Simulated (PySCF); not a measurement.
# C3H8BCl (SMILES CC(C)BCl): levels of theory compared

Aim: a comparison of 3 runs (HF/def2-SVP, PBE0/def2-SVP, MP2/6-311G**) of C3H8BCl. Input form: a Python script.

The calculation is run with PySCF 2.14.0.

## (1) The structure to begin with

C3H8BCl has 13 atoms, charge 0, and is taken as a singlet. As SMILES, `CC(C)BCl`. Geometry: relaxed at PBE0-D4/def2-TZVP. This is one conformer, not always the lowest.

Bond lengths: C1–C2 1.522 Å, C2–C3 1.534 Å, C2–B4 1.558 Å, B4–Cl5 1.750 Å, C1–H6 1.092 Å, C1–H7 1.094 Å, C1–H8 1.094 Å, C2–H9 1.106 Å, C3–H10 1.092 Å, C3–H11 1.094 Å, C3–H12 1.093 Å, B4–H13 1.195 Å. Some angles: C1–C2–C3 111.8°, C1–C2–B4 116.9°, C3–C2–B4 110.3°, C2–B4–Cl5 122.8°, C1–C2–H9 108.4°, C3–C2–H9 106.3°, B4–C2–H9 102.1°, C2–C1–H6 111.9°, C2–C1–H7 110.9°, C2–C1–H8 111.0°.

## (2) Energy and gradient at HF/def2-SVP (run 1)

Input file calc.py:

```python
# CC(C)BCl
from pyscf import gto

mol = gto.M(
    atom='''
C     -2.407511    -1.039160     0.612460
C      0.094864     0.377000     0.583358
C      2.328898    -1.393484     0.058204
B      0.253790     2.761268    -1.135725
Cl    -2.348174     3.951795    -2.791881
H     -3.986944     0.201067     1.083947
H     -2.807944    -1.864593    -1.239282
H     -2.370095    -2.580610     1.988181
H      0.419519     1.185047     2.483100
H      4.134532    -0.395520     0.121698
H      2.155989    -2.263325    -1.808657
H      2.391448    -2.921517     1.446963
H      2.179988     3.916457    -1.374587
''',
    unit='bohr',
    basis='def2-svp',
    verbose=3,
    max_memory=1860,
    charge=0,
)

mf = mol.RHF()
mf.conv_tol = 1e-10
mf.kernel()
if not mf.converged:
    mf = mf.newton().run(mf.mo_coeff, mf.mo_occ)

e_final = mf.e_tot
print('E = %.10f Eh' % e_final)
grad = mf.nuc_grad_method().kernel()
mf.analyze()
```

On the command line:

```console
$ OMP_NUM_THREADS=1 python calc.py
```

The program printed:

```text
converged SCF energy = -602.240362277612
[... 13 lines left out ...]
MO #4   energy= -11.2179673637854  occ= 2
[... 9 lines left out ...]
MO #14  energy= -0.66997600068753  occ= 2
[... 9 lines left out ...]
MO #24  energy= -0.419516007477202 occ= 2
[... 9 lines left out ...]
MO #34  energy= 0.31869053533085   occ= 0
[... 9 lines left out ...]
MO #44  energy= 0.707674460638031  occ= 0
[... 9 lines left out ...]
MO #54  energy= 0.914457560113267  occ= 0
[... 9 lines left out ...]
MO #64  energy= 1.11296545793714   occ= 0
[... 9 lines left out ...]
MO #74  energy= 1.58216456640348   occ= 0
[... 9 lines left out ...]
MO #84  energy= 2.04584852043242   occ= 0
[... 9 lines left out ...]
MO #94  energy= 2.2665226003052    occ= 0
[... 9 lines left out ...]
MO #104 energy= 2.85064650200128   occ= 0
[... 9 lines left out ...]
MO #114 energy= 3.41765258725278   occ= 0
[... 14 lines left out ...]
Dipole moment(X, Y, Z, Debye):  0.74588, -0.77128,  0.85686
```

It took 21 s on 1 thread of Intel Xeon at 2.70GHz, shared host; peak memory 0.28 GiB.

## (3) Energy and forces at PBE0/def2-SVP (run 2)

Input file input.xyz:

```xyz
13
C3H8BCl
C     -1.274000    -0.549900     0.324100
C      0.050200     0.199500     0.308700
C      1.232400    -0.737400     0.030800
B      0.134300     1.461200    -0.601000
Cl    -1.242600     2.091200    -1.477400
H     -2.109800     0.106400     0.573600
H     -1.485900    -0.986700    -0.655800
H     -1.254200    -1.365600     1.052100
H      0.222000     0.627100     1.314000
H      2.187900    -0.209300     0.064400
H      1.140900    -1.197700    -0.957100
H      1.265500    -1.546000     0.765700
H      1.153600     2.072500    -0.727400
```

Input file input.py:

```python
import pyscf.grad
from pyscf import gto, dft

system = gto.M(
    atom='input.xyz',
    charge=0,
    basis='def2-svp',
    max_memory=1860,
    verbose=3,
)

mf = dft.RKS(system)
mf.xc = 'pbe0'
mf.grids.level = 5
mf.conv_tol = 1e-10
mf.kernel()
if not mf.converged:
    mf = mf.newton().run(mf.mo_coeff, mf.mo_occ)

energy = mf.e_tot
print('E = %.10f Eh' % energy)
grad = mf.Gradients().kernel()
mf.analyze()
```

On the command line:

```console
$ OMP_NUM_THREADS=1 python input.py
```

The program printed:

```text
converged SCF energy = -603.638667930364
[... 13 lines left out ...]
MO #4   energy= -10.2231652541566  occ= 2
[... 9 lines left out ...]
MO #14  energy= -0.507758045107068 occ= 2
[... 9 lines left out ...]
MO #24  energy= -0.296897451330531 occ= 2
[... 9 lines left out ...]
MO #34  energy= 0.194148767637263  occ= 0
[... 9 lines left out ...]
MO #44  energy= 0.524498503670624  occ= 0
[... 9 lines left out ...]
MO #54  energy= 0.695249940370966  occ= 0
[... 9 lines left out ...]
MO #64  energy= 0.864693274440598  occ= 0
[... 9 lines left out ...]
MO #74  energy= 1.32482199108493   occ= 0
[... 9 lines left out ...]
MO #84  energy= 1.77443158254052   occ= 0
[... 9 lines left out ...]
MO #94  energy= 1.97731109179566   occ= 0
[... 9 lines left out ...]
MO #104 energy= 2.53838032927445   occ= 0
[... 9 lines left out ...]
MO #114 energy= 3.07919245037799   occ= 0
[... 14 lines left out ...]
Dipole moment(X, Y, Z, Debye):  0.51047, -0.75725,  0.77174
```

It took 67 s on 1 thread of Intel Xeon at 2.70GHz, shared host; peak memory 1.2 GiB.

## (4) Energy and forces at MP2/6-311G(d,p) (run 3)

Edit input.xyz of step 3 so:

```diff
@@ -1,3 +1,3 @@
 13
-C3H8BCl
+
 C     -1.274000    -0.549900     0.324100
```

Input file input.py:

```python
from pyscf import gto, mp

mol = gto.M(
    atom='input.xyz',
    basis='6-311g**',
    max_memory=1860,
    spin=0,
    charge=0,
    verbose=3,
)

mf = mol.RHF()
mf.conv_tol = 1e-10
mf.kernel()
if not mf.converged:
    mf = mf.newton().run(mf.mo_coeff, mf.mo_occ)

pt = mp.MP2(mf, frozen=9).run()
etot = pt.e_tot
print('E = %.10f Eh' % etot)
grad = pt.nuc_grad_method().kernel()
mf.analyze()
```

On the command line:

```console
$ OMP_NUM_THREADS=1 python input.py
```

The program printed:

```text
converged SCF energy = -602.528257174591
[... 14 lines left out ...]
MO #3   energy= -11.2201577301448  occ= 2
[... 12 lines left out ...]
MO #16  energy= -0.600592826577501 occ= 2
[... 12 lines left out ...]
MO #29  energy= 0.207918197207769  occ= 0
[... 12 lines left out ...]
MO #42  energy= 0.441533756152193  occ= 0
[... 12 lines left out ...]
MO #55  energy= 0.803776400044553  occ= 0
[... 12 lines left out ...]
MO #68  energy= 1.16958211007029   occ= 0
[... 12 lines left out ...]
MO #81  energy= 1.72355537362289   occ= 0
[... 12 lines left out ...]
MO #94  energy= 2.0586367502833    occ= 0
[... 12 lines left out ...]
MO #107 energy= 2.57442159630939   occ= 0
[... 12 lines left out ...]
MO #120 energy= 2.92123387074506   occ= 0
[... 12 lines left out ...]
MO #133 energy= 4.18853650205245   occ= 0
[... 12 lines left out ...]
MO #146 energy= 219.306280217289   occ= 0
[... 14 lines left out ...]
Dipole moment(X, Y, Z, Debye):  0.97015, -0.97123,  1.07098
```

Wall time 94 s (1 thread of Intel Xeon at 2.70GHz, shared host); peak memory 1.9 GiB.

## (5) Overview of the runs

```csv
run,level,integration grid,frozen core orbitals,energy (Eh),dipole moment (D) of the reference,HOMO energy (eV),LUMO energy (eV),wall time
1,HF/def2-SVP,–,–,-602.240362,1.37,-11.42,2.71,21 s
2,PBE0/def2-SVP,5,–,-603.638668,1.20,-8.08,-1.03,67 s
3,MP2/6-311G**,–,9,-603.214146,1.74,-11.49,2.54,94 s
```

## (6) Results

| quantity | value |
| --- | --- |
| run 3: total energy | -603.21415 Eh |
| run 3: dipole moment (Hartree–Fock density) | 1.74 D |
| run 3: HOMO energy (Hartree–Fock orbitals) | -11.49 eV |
| run 3: LUMO energy (Hartree–Fock orbitals) | 2.54 eV |
| run 3: HOMO–LUMO gap (Hartree–Fock orbitals) | 14.03 eV |
| run 3: correlation energy (9 core orbitals frozen) | -685.9 mEh |
| run 3: largest force on an atom | 0.285 eV/Å |

All runs together took 3 min, the longest 94 s.
